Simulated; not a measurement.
# Pd (Palladium): further runs on the relaxed cell

Method: DFT r2SCAN, scalar-relativistic, plane waves, PAW.

## 1. Starting point

Symmetry: Fm-3m, No. 225, cubic system. Conventional cell: a = 3.907 Å, b = 3.907 Å, c = 3.907 Å, α = 90.00°, β = 90.00°, γ = 90.00°. Pd (site symmetry m-3m) is surrounded by 12 Pd at 2.76 Å.

As a file:

```cif
data_structure
_symmetry_space_group_name_H-M 'Fm-3m'
_symmetry_Int_Tables_number 225
_cell_length_a 3.9075
_cell_length_b 3.9075
_cell_length_c 3.9075
_cell_angle_alpha 90.000
_cell_angle_beta 90.000
_cell_angle_gamma 90.000
_cell_volume 59.66
loop_
_atom_site_label
_atom_site_type_symbol
_atom_site_symmetry_multiplicity
_atom_site_Wyckoff_symbol
_atom_site_fract_x
_atom_site_fract_y
_atom_site_fract_z
_atom_site_occupancy
Pd1 Pd 4 a 0.00000 0.00000 0.00000 1
```

It is the result of an earlier relaxation at this level (volume 14.91 Å³/atom; gap on the mesh: none (metal)).

## 2. Bands, states and charges

input.yaml

```yaml
crystal:
  lattice:
    - [0.0, 1.9537284611, 1.9537284611]
    - [1.9537284611, 0.0, 1.9537284611]
    - [1.9537284611, 1.9537284611, 0.0]
  atoms:
    - { symbol: Pd, position: [0.0, 0.0, 0.0] }
basis:
  ecutwfc: 500
kpoints:
  mp_grid: { grid: [18, 18, 18] }
  band_path:
    path:
      - [[0.0, 0.0, 0.0], [0.5, 0.0, 0.5], [0.625, 0.25, 0.625]]
      - [[0.375, 0.375, 0.75], [0.0, 0.0, 0.0], [0.5, 0.5, 0.5], [0.5, 0.25, 0.75], [0.5, 0.0, 0.5]]
    npoints: 14
hamiltonian:
  xc: r2scan
scf:
  occupations: { method: gaussian, width: 0.1 }
  n_extra_bands: 6
output:
  forces: true
  stress: true
  eigenvalues: true
  populations: true
  dos: { projected: true, de: 0.02, nscf_kmesh: { grid: [27, 27, 27] } }
  bader: true
  write_density: true
  write_potential: true
  elf: true
  volumetric_format: npy
```

Command:

```console
> dft run input.yaml --threads 1 --pin off --max-ram 2560MiB --backend cpu --events-out ev --progress --plain --runs-dir out
```

Q: Estimate wall time and peak memory on 1 thread of an Arm CPU, shared host.

About 15 s, with a peak of 0.37 GiB.
